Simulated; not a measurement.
# TlPb: the cost of one run

Computed with an electronic-structure code (DFT PBEsol, scalar-relativistic, plane waves, PAW, unless a step's input says otherwise).

4 further runs of the same task are left out: 1 that didn't finish, 3 set aside as unsound or not needed.

## 1. Starting point

It takes space group R-3m (No. 166, trigonal). The conventional cell has a = 3.471 Å, b = 3.471 Å, c = 16.846 Å, α = 90.00°, β = 90.00°, γ = 120.00°. Around Tl (site symmetry -3m) lie 6 Pb at 3.45 Å and 6 Tl at 3.47 Å. Pb (site symmetry -3m) is surrounded by 6 Tl at 3.45 Å and 6 Pb at 3.47 Å.

Coordinates:

```cif
data_structure
_symmetry_space_group_name_H-M 'P 1'
_symmetry_Int_Tables_number 1
_cell_length_a 3.4711
_cell_length_b 3.4711
_cell_length_c 16.8458
_cell_angle_alpha 90.000
_cell_angle_beta 90.000
_cell_angle_gamma 120.000
_cell_volume 175.77
loop_
_atom_site_label
_atom_site_type_symbol
_atom_site_fract_x
_atom_site_fract_y
_atom_site_fract_z
_atom_site_occupancy
Tl1 Tl 0.66667 0.33333 0.83333 1
Tl2 Tl 0.33333 0.66667 0.16667 1
Tl3 Tl 0.00000 0.00000 0.50000 1
Pb1 Pb 0.00000 0.00000 0.00000 1
Pb2 Pb 0.66667 0.33333 0.33333 1
Pb3 Pb 0.33333 0.66667 0.66667 1
```

It goes back to an entry of the Materials Project, which need not be the stable form.

The unstrained cell was computed beforehand with the same settings: E(σ→0) = -69151.8239 eV for 6 atoms, gap none (metal).

## 2. The cell strained by -1.0 %

The input, input.yaml:

```yaml
crystal:
  lattice:
    - [3.4710935462, 0.0, 0.0]
    - [-1.7355467731, 3.00605519, 0.0]
    - [0.0, 0.0, 16.6773046841]
  atoms:
    - { symbol: Tl, position: [0.6666666667, 0.3333333333, 0.8333333333] }
    - { symbol: Tl, position: [0.3333333333, 0.6666666667, 0.1666666667] }
    - { symbol: Tl, position: [0.0, 0.0, 0.5] }
    - { symbol: Pb, position: [0.0, 0.0, 0.0] }
    - { symbol: Pb, position: [0.6666666667, 0.3333333333, 0.3333333333] }
    - { symbol: Pb, position: [0.3333333333, 0.6666666667, 0.6666666667] }
basis:
  ecutwfc: 420
kpoints:
  mp_grid: { grid: [12, 12, 2] }
hamiltonian:
  xc: pbesol
scf:
  occupations: { method: gaussian, width: 0.1 }
output:
  forces: true
  stress: true
  eigenvalues: true
```

Started as:

```sh
> dft run input.yaml --threads 1 --pin off --max-ram 1331MiB --backend cpu --events-out ev --progress --plain --runs-dir out
```

Q: Estimate wall time and peak memory on 1 thread of an Arm CPU, shared host.

About 13 s, with a peak of 0.53 GiB.
